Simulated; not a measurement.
**A two-dimensional sheet of HfO₂ of the 1H type: a line through a two-coordinate scan**

Aim: follow the energy of a two-dimensional sheet of HfO₂ of the 1H type (3 atoms in the cell) along one coordinate, lattice constant a of the sheet (both vectors scaled alike), with the other held at thickness: height of O2 above O3, all heights scaled alike = 2.251 Å.

Computed with an electronic-structure code (DFT PBE+D3(BJ), scalar-relativistic, plane waves, PAW, unless a step's input says otherwise).

18 further runs of the same task are left out: 1 that didn't finish, 17 set aside as unsound or not needed. Runs told in other sessions of the task aren't counted.

## (1) The structure to begin with

Symmetry: P-6m2, No. 187, hexagonal system. Conventional cell: a = 2.860 Å, b = 2.860 Å, c = 32.000 Å, α = 90.00°, β = 90.00°, γ = 120.00°. Around Hf (site symmetry -6m2) lie 6 O at 2.00 Å. O (site symmetry 3m) is surrounded by 3 Hf at 2.00 Å.

Coordinates:

```
CELL_PARAMETERS angstrom
2.86000 0.00000 0.00000
-1.43000 2.47683 0.00000
0.00000 0.00000 32.00000
ATOMIC_POSITIONS crystal
Hf 0.00000 0.00000 0.50000
O 0.33333 0.66667 0.53517
O 0.33333 0.66667 0.46483
```

This is the geometry of the first run shown, built on a cell relaxed beforehand with the same method.

## (2) What is varied

Atoms count from 1 in the order of the input.

The lattice constant and the thickness of a sheet are varied, nothing relaxed.

First coordinate, lattice constant a of the sheet (both vectors scaled alike): 7 values from 2.860 to 3.358 Å. Second coordinate, thickness: height of O2 above O3, all heights scaled alike: 7 values from 2.089 to 2.574 Å.

Nothing else is relaxed. Points are written as (first, second).

## (3) Point (2.860 Å, 2.251 Å)

The sheet is isolated along c: the input cuts the Coulomb interaction between periodic copies.

Input file input.yaml:

```yaml
crystal:
  lattice:
    - [2.86, 0.0, 0.0]
    - [-1.43, 2.4768326548, 0.0]
    - [0.0, 0.0, 32.0]
  atoms:
    - { symbol: Hf, position: [0.0, 0.0, 0.5] }
    - { symbol: O, position: [0.3333333333, 0.6666666667, 0.535171875] }
    - { symbol: O, position: [0.3333333333, 0.6666666667, 0.464828125] }
  periodic: [true, true, false]
basis:
  ecutwfc: 420
kpoints:
  mp_grid: { grid: [12, 12, 1] }
hamiltonian:
  xc: pbe
  pseudopotentials: { kind: paw, paw: { folder: soft_1 } }
  dispersion: d3bj
scf:
  occupations: { method: gaussian, width: 0.02 }
output:
  forces: true
  stress: true
  eigenvalues: true
```

On the command line:

```console
$ dft run input.yaml --threads 1 --pin off --max-ram 3072MiB --backend cpu --events-out ev --progress --plain --runs-dir out
```

Standard output, cut to the lines that bear on the results:

```text
Warning: RAYON_NUM_THREADS=1 ignored (pool sized by the plan → 1); use --threads N
[...]
Pseudopotentials: kind: paw
Pseudopotential: Hf, paw, valence charge 26, recommended cutoff 420 eV (normal), <dir>
Pseudopotential: O, paw, valence charge 6, recommended cutoff 420 eV (normal), <dir>
Functional definition: PBE
[...]
Crystal: 3 atoms, lattice volume = 226.680 Å³
Basis set: ecut = 420 eV, 4451 PW (Γ), exchange–correlation on 40×40×432 points (8 copies of the dense FFT grid, shifted against one another)
Bands: 23, of which v1, the nominal top of the filled ones, is band 19 counted from 1 (18 counted from 0)
Symmetry: 12 space group operations
Space group: P-6m2 (ITA 187), of the structure as read, at distance tolerance 6.1e-5 Å
k-points: 19 of 144 (time reversal used)
[...]
SCF iter   1: F=—  HF=-16862.924043 eV  |F-HF|=—  |Δ(HF+E_count)|=         —  Δρ=7.70e-2  dr2=1.32e1  ethr=3.10e-3  ⟨swp⟩=13.7  Hψ=3513  notcnv=0
[...]
SCF iter  10: F=-16859.302052 eV  HF=-16859.302052 eV  |F-HF|=8.71e-9  |Δ(HF+E_count)|=   1.12e-7  Δρ=1.35e-6  dr2=4.60e-9  ethr=2.63e-10  ⟨swp⟩=14.1  Hψ=3833  notcnv=0
[...]
SCF converged after 10 iterations
Free energy (F): -16859.302052 eV
[...]
E sigma→0 (E₀):  -16859.302052 eV
Fermi energy:    -7.217282 eV
[...]
--- Forces (eV/Å), atoms counted from 1 ---
  atom   1  Hf     0.00000000    -0.00000000     0.00000000
  atom   2  O     -0.00000000    -0.00000000     3.25480114
  atom   3  O     -0.00000000    -0.00000000    -3.25480114
[...]
--- 2D stress c σ (N/m, compression-positive) ---
       32.687666       0.000000       0.000000
        0.000000      32.687666       0.000000
        0.000000       0.000000       0.000000
  P = ½ c Tr σ = 32.6877 N/m
--- Band table (eV; the first three rows and the last of 19) ---
  k-point 0: bands = ["-68.5077", "-37.7281", "-36.7042", "-36.7042", "-26.9160", "-23.9167", "-18.3132", "-18.2239", "-18.2239", "-18.0863", "-18.0566", "-18.0464", "-18.0464", "-13.5861", "-11.7695", "-11.7695", "-10.1249", "-10.1249", "-8.8568", "-3.8900", "-1.3263", "-1.0408", "-1.0408"]
[...]
  ° read free of the cell's end (the report's vacuum.weakly_bound_levels)
```

Run time: 12 s. Hardware: 1 thread of Arm Neoverse V1, shared host; peak memory 0.4 GiB.

From the log: gap on the mesh 2.40 eV; ionisation potential 8.41 eV; electron affinity 6.02 eV.

## (4) The run at (2.943 Å, 2.251 Å)

input.yaml: that of step 3 with these lines changed.

```diff
@@ -2,4 +2,4 @@
   lattice:
-    - [2.86, 0.0, 0.0]
-    - [-1.43, 2.4768326548, 0.0]
+    - [2.943, 0.0, 0.0]
+    - [-1.4715, 2.5487127633, 0.0]
     - [0.0, 0.0, 32.0]
```

On the command line:

```console
$ dft run input.yaml --threads 1 --pin off --max-ram 3072MiB --backend cpu --events-out ev --progress --plain --runs-dir out
```

Standard output, cut to the lines that bear on the results:

```text
Warning: RAYON_NUM_THREADS=1 ignored (pool sized by the plan → 1); use --threads N
[...]
[... 4 set-up lines as earlier in the session ...]
[...]
Crystal: 3 atoms, lattice volume = 240.028 Å³
Basis set: ecut = 420 eV, 4607 PW (Γ), exchange–correlation on 40×40×432 points (8 copies of the dense FFT grid, shifted against one another)
Bands: 23, of which v1, the nominal top of the filled ones, is band 19 counted from 1 (18 counted from 0)
[... 1 set-up line as earlier in the session ...]
Space group: P-6m2 (ITA 187), of the structure as read, at distance tolerance 6.2e-5 Å
k-points: 19 of 144 (time reversal used)
[...]
SCF iter   1: F=—  HF=-16863.732795 eV  |F-HF|=—  |Δ(HF+E_count)|=         —  Δρ=7.51e-2  dr2=1.40e1  ethr=3.10e-3  ⟨swp⟩=12.8  Hψ=3332  notcnv=0
[...]
SCF iter   9: F=-16859.978161 eV  HF=-16859.978161 eV  |F-HF|=4.02e-8  |Δ(HF+E_count)|=   2.56e-7  Δρ=3.50e-6  dr2=3.20e-8  ethr=2.63e-10  ⟨swp⟩=13.2  Hψ=4385  notcnv=0
[...]
SCF converged after 9 iterations
Free energy (F): -16859.978161 eV
[...]
E sigma→0 (E₀):  -16859.978161 eV
Fermi energy:    -7.136464 eV
[...]
--- Forces (eV/Å), atoms counted from 1 ---
  atom   1  Hf     0.00000000    -0.00000000     0.00000000
  atom   2  O      0.00000000    -0.00000000     2.36612312
  atom   3  O      0.00000000    -0.00000000    -2.36612312
[...]
--- 2D stress c σ (N/m, compression-positive) ---
       19.776053      -0.000000       0.000000
        0.000000      19.776053       0.000000
        0.000000       0.000000       0.000000
  P = ½ c Tr σ = 19.7761 N/m
--- Band table (eV; the first three rows and the last of 19) ---
  k-point 0: bands = ["-68.6652", "-37.7098", "-36.9601", "-36.9601", "-26.6382", "-23.9355", "-18.4974", "-18.4348", "-18.4348", "-18.3326", "-18.2997", "-18.2997", "-18.2969", "-13.2334", "-11.6612", "-11.6612", "-10.0720", "-10.0720", "-8.6194", "-4.0074", "-1.8056", "-1.2218", "-1.2218"]
[...]
```

Run time: 12 s. Hardware: 1 thread of Arm Neoverse V1, shared host; peak memory 0.41 GiB.

Read from this run: gap on the mesh 2.28 eV; ionisation potential 8.27 eV; electron affinity 6.00 eV.

## (5) The run at (3.026 Å, 2.251 Å)

input.yaml: that of step 4 with these lines changed.

```diff
@@ -2,4 +2,4 @@
   lattice:
-    - [2.943, 0.0, 0.0]
-    - [-1.4715, 2.5487127633, 0.0]
+    - [3.026, 0.0, 0.0]
+    - [-1.513, 2.6205928718, 0.0]
     - [0.0, 0.0, 32.0]
```

On the command line:

```console
$ dft run input.yaml --threads 1 --pin off --max-ram 3072MiB --backend cpu --events-out ev --progress --plain --runs-dir out
```

Standard output, cut to the lines that bear on the results:

```text
Warning: RAYON_NUM_THREADS=1 ignored (pool sized by the plan → 1); use --threads N
[...]
[... 4 set-up lines as earlier in the session ...]
[...]
Crystal: 3 atoms, lattice volume = 253.757 Å³
Basis set: ecut = 420 eV, 4895 PW (Γ), exchange–correlation on 48×48×432 points (8 copies of the dense FFT grid, shifted against one another)
Bands: 23, of which v1, the nominal top of the filled ones, is band 19 counted from 1 (18 counted from 0)
[... 1 set-up line as earlier in the session ...]
Space group: P-6m2 (ITA 187), of the structure as read, at distance tolerance 6.3e-5 Å
k-points: 19 of 144 (time reversal used)
[...]
SCF iter   1: F=—  HF=-16864.282427 eV  |F-HF|=—  |Δ(HF+E_count)|=         —  Δρ=7.36e-2  dr2=1.48e1  ethr=3.10e-3  ⟨swp⟩=12.7  Hψ=3207  notcnv=0
[...]
SCF iter   9: F=-16860.363022 eV  HF=-16860.363022 eV  |F-HF|=1.35e-8  |Δ(HF+E_count)|=   4.79e-7  Δρ=5.52e-6  dr2=3.75e-8  ethr=2.63e-10  ⟨swp⟩=10.9  Hψ=3897  notcnv=0
[...]
SCF converged after 9 iterations
Free energy (F): -16860.363022 eV
[...]
E sigma→0 (E₀):  -16860.363022 eV
Fermi energy:    -7.037027 eV
[...]
--- Forces (eV/Å), atoms counted from 1 ---
  atom   1  Hf     0.00000000    -0.00000000     0.00000000
  atom   2  O     -0.00000000    -0.00000000     1.69279608
  atom   3  O      0.00000000    -0.00000000    -1.69279608
[...]
--- 2D stress c σ (N/m, compression-positive) ---
        9.401174       0.000000       0.000000
        0.000000       9.401174       0.000000
        0.000000       0.000000       0.000000
  P = ½ c Tr σ = 9.4012 N/m
--- Band table (eV; the first three rows and the last of 19) ---
  k-point 0: bands = ["-68.8499", "-37.7559", "-37.2047", "-37.2047", "-26.3496", "-23.8953", "-18.7033", "-18.6603", "-18.6603", "-18.5851", "-18.5595", "-18.5595", "-18.5491", "-12.8856", "-11.5353", "-11.5353", "-9.9899", "-9.9899", "-8.3778", "-4.1591", "-2.2167", "-1.4045", "-1.4045"]
[...]
```

Run time: 12 s. Hardware: 1 thread of Arm Neoverse V1, shared host; peak memory 0.44 GiB.

From the log: gap on the mesh 2.13 eV; ionisation potential 8.10 eV; electron affinity 5.97 eV.

## (6) Grid point (3.109 Å, 2.251 Å)

input.yaml: that of step 5 with these lines changed.

```diff
@@ -2,4 +2,4 @@
   lattice:
-    - [3.026, 0.0, 0.0]
-    - [-1.513, 2.6205928718, 0.0]
+    - [3.109, 0.0, 0.0]
+    - [-1.5545, 2.6924729804, 0.0]
     - [0.0, 0.0, 32.0]
```

On the command line:

```console
$ dft run input.yaml --threads 1 --pin off --max-ram 3072MiB --backend cpu --events-out ev --progress --plain --runs-dir out
```

Standard output:

```text
Warning: RAYON_NUM_THREADS=1 ignored (pool sized by the plan → 1); use --threads N
Engine: dft, aarch64-unknown-linux-gnu
[... 4 set-up lines as earlier in the session ...]
  parameter kappa = 0.804
  parameter beta = 0.06672455060314922
  exchange = pbe_x(kappa = kappa, mu = beta*pi^2/3)
  correlation = pbe_c(beta = beta)
Crystal: 3 atoms, lattice volume = 267.869 Å³
Basis set: ecut = 420 eV, 5207 PW (Γ), exchange–correlation on 48×48×432 points (8 copies of the dense FFT grid, shifted against one another)
Bands: 23, of which v1, the nominal top of the filled ones, is band 19 counted from 1 (18 counted from 0)
[... 1 set-up line as earlier in the session ...]
Space group: P-6m2 (ITA 187), of the structure as read, at distance tolerance 6.4e-5 Å
k-points: 19 of 144 (time reversal used)
Non-local potential: Hf, projectors of the file, l = 0: 3, l = 1: 2, l = 2: 2, l = 3: 3
Non-local potential: O, projectors of the file, l = 0: 2, l = 1: 2, l = 2: 1
PAW form: soft (Blöchl's): semilocal exchange-correlation on the pseudo side does not see the compensation charge
PAW one-centre angular grid: Hf, 590 points (default); XC on 64 Gauss nodes
PAW one-centre angular grid: O, 110 points (default); XC on 64 Gauss nodes
Initial density: superposition of atomic densities (neutral atoms: chi_scale 0, normalization atom)
Initial wavefunctions: pseudopotential atomic-orbital guess
Functional: x = pbe(κ = 0.804, μ = 0.2195149727645171), c = pbe(β = 0.06672455060314922)
SCF iter   1: F=—  HF=-16864.614055 eV  |F-HF|=—  |Δ(HF+E_count)|=         —  Δρ=7.23e-2  dr2=1.57e1  ethr=3.10e-3  ⟨swp⟩=11.4  Hψ=3024  notcnv=0
preconditioner: auto → Resta (q_TF=auto, 1.970 Å⁻¹)  ε∞=1.6  [insulator: Δε(μ)=5.379 eV  Ē_g=17.861 eV  σ=0.020 eV  W_gap=1.00  n_scr=20 (ndim 8)  ℏωp=13.6 eV  f_vac=0.825  D(μ)=0.00/eV (n_scr^D=0)  ε∞_Penn≈1.6  vacuum switching on, ρ_ref=2.3e-2 e/Å³]
SCF iter   2: F=—  HF=-16861.748572 eV  |F-HF|=—  |Δ(HF+E_count)|=    2.87e0  Δρ=5.37e-2  dr2=5.71e0  ethr=3.10e-3  ⟨swp⟩=5.4  Hψ=1659  notcnv=0
SCF iter   3: F=—  HF=-16860.551410 eV  |F-HF|=—  |Δ(HF+E_count)|=    1.20e0  Δρ=1.14e-2  dr2=2.93e-1  ethr=3.10e-3  ⟨swp⟩=4.2  Hψ=1249  notcnv=0
SCF iter   4: F=—  HF=-16860.523942 eV  |F-HF|=—  |Δ(HF+E_count)|=   2.75e-2  Δρ=4.41e-3  dr2=5.93e-2  ethr=7.72e-4  ⟨swp⟩=4.4  Hψ=1294  notcnv=0
SCF iter   5: F=—  HF=-16860.505070 eV  |F-HF|=—  |Δ(HF+E_count)|=   1.89e-2  Δρ=1.59e-3  dr2=1.05e-2  ethr=1.56e-4  ⟨swp⟩=3.4  Hψ=1070  notcnv=0
SCF iter   6: F=—  HF=-16860.503088 eV  |F-HF|=—  |Δ(HF+E_count)|=   1.98e-3  Δρ=3.91e-4  dr2=2.54e-4  ethr=2.76e-5  ⟨swp⟩=3.3  Hψ=924  notcnv=0
SCF iter   7: F=—  HF=-16860.503067 eV  |F-HF|=—  |Δ(HF+E_count)|=   2.10e-5  Δρ=1.14e-4  dr2=2.65e-5  ethr=6.70e-7  ⟨swp⟩=3.9  Hψ=1152  notcnv=0
SCF iter   8: F=—  HF=-16860.503155 eV  |F-HF|=—  |Δ(HF+E_count)|=   8.82e-5  Δρ=5.01e-5  dr2=7.49e-6  ethr=6.99e-8  ⟨swp⟩=3.2  Hψ=1007  notcnv=0
SCF iter   9: F=-16860.503153 eV  HF=-16860.503153 eV  |F-HF|=3.31e-8  |Δ(HF+E_count)|=   1.75e-6  Δρ=6.48e-6  dr2=6.42e-8  ethr=2.63e-10  ⟨swp⟩=10.4  Hψ=3892  notcnv=0
SCF 1 converged in 9 iterations: F = -16860.503153 eV  dr2 = 6.42e-8
SCF converged after 9 iterations
Free energy (F): -16860.503153 eV
Harris-Foulkes:  -16860.503153 eV  (|F-HF|=3.31e-8)
Internal energy: -16860.503153 eV  (E = F + TS)
E sigma→0 (E₀):  -16860.503153 eV
Fermi energy:    -6.927803 eV
--- Per-component energies (eV) ---
  E_band       = -854.482576
  E_kinetic    = 744.324779
  E_local      = -117877.084814  (includes V_loc(G=0)·N_el)
  E_nonlocal   = 167.838884
  E_hartree    = 58348.949271
  E_xc         = -409.798328
  E_vxc        = -437.579863  (∫ρ·V_xc dr)
  E_paw        = -8024.944234  (= ΣΔE_a)
  E_vpaw       = -149.865241  (= ΣTr[D̂ρ^β])
  E_aug_tail   = 0.001547  (compensation charges beyond the density's cutoff)
  E_ewald      = 50190.555091
  E_disp       = -0.345348  (pairwise vdW)
  E_smearing   = -0.000000  (= −TS)
  E_closure    = 0.000000  (closes the sum)
  Σ components = -16860.503153   (vs F -16860.503153, Δ=0.00e0)
--- Forces (eV/Å), atoms counted from 1 ---
  atom   1  Hf    -0.00000000     0.00000000     0.00000000
  atom   2  O      0.00000000     0.00000000     1.19594432
  atom   3  O      0.00000000     0.00000000    -1.19594432
  max |Σ_I F_I| component: 3.31e-16 eV/Å
--- 2D stress c σ (N/m, compression-positive) ---
        1.133598       0.000000       0.000000
        0.000000       1.133598       0.000000
        0.000000       0.000000       0.000000
  P = ½ c Tr σ = 1.1336 N/m
--- Band table (eV; the first three rows and the last of 19) ---
  k-point 0: bands = ["-69.0530", "-37.8514", "-37.4406", "-37.4406", "-26.0565", "-23.8096", "-18.9231", "-18.8947", "-18.8947", "-18.8397", "-18.8215", "-18.8215", "-18.8070", "-12.5462", "-11.3961", "-11.3961", "-9.8856", "-9.8856", "-8.1368", "-4.3361", "-2.5679", "-1.5903", "-1.5903"]
  k-point 1: bands = ["-69.0490", "-37.8346", "-37.5173", "-37.4546", "-25.9591", "-23.8518", "-18.9189", "-18.8925", "-18.8908", "-18.8465", "-18.8252", "-18.8220", "-18.8041", "-12.4359", "-11.5783", "-11.2871", "-9.9785", "-9.9777", "-8.0794", "-4.1601", "-2.7730", "-1.5625", "-1.4813"]
  k-point 2: bands = ["-69.0379", "-37.7885", "-37.7205", "-37.4926", "-25.7029", "-23.9666", "-18.9089", "-18.8856", "-18.8803", "-18.8641", "-18.8339", "-18.8234", "-18.7974", "-12.2468", "-11.8511", "-10.9884", "-10.2154", "-10.2026", "-7.9836", "-4.4473", "-2.2085", "-1.8010", "-1.4627"]
  k-point 18: bands = ["-68.9849", "-38.2899", "-38.0055", "-37.5605", "-24.5799", "-24.4917", "-18.9464", "-18.8788", "-18.8515", "-18.8514", "-18.8395", "-18.8369", "-18.7561", "-12.4925", "-11.5004", "-10.9403", "-10.7053", "-9.5103", "-8.1164", "-5.9271", "-3.1154", "-0.3457", "0.9385"]
```

It took 15 s on 1 thread of Arm Neoverse V1, shared host; peak memory 0.44 GiB.

Read from this run: gap on the mesh 1.97 eV; ionisation potential 7.91 eV; electron affinity 5.94 eV.

[end of part 1 of 2]
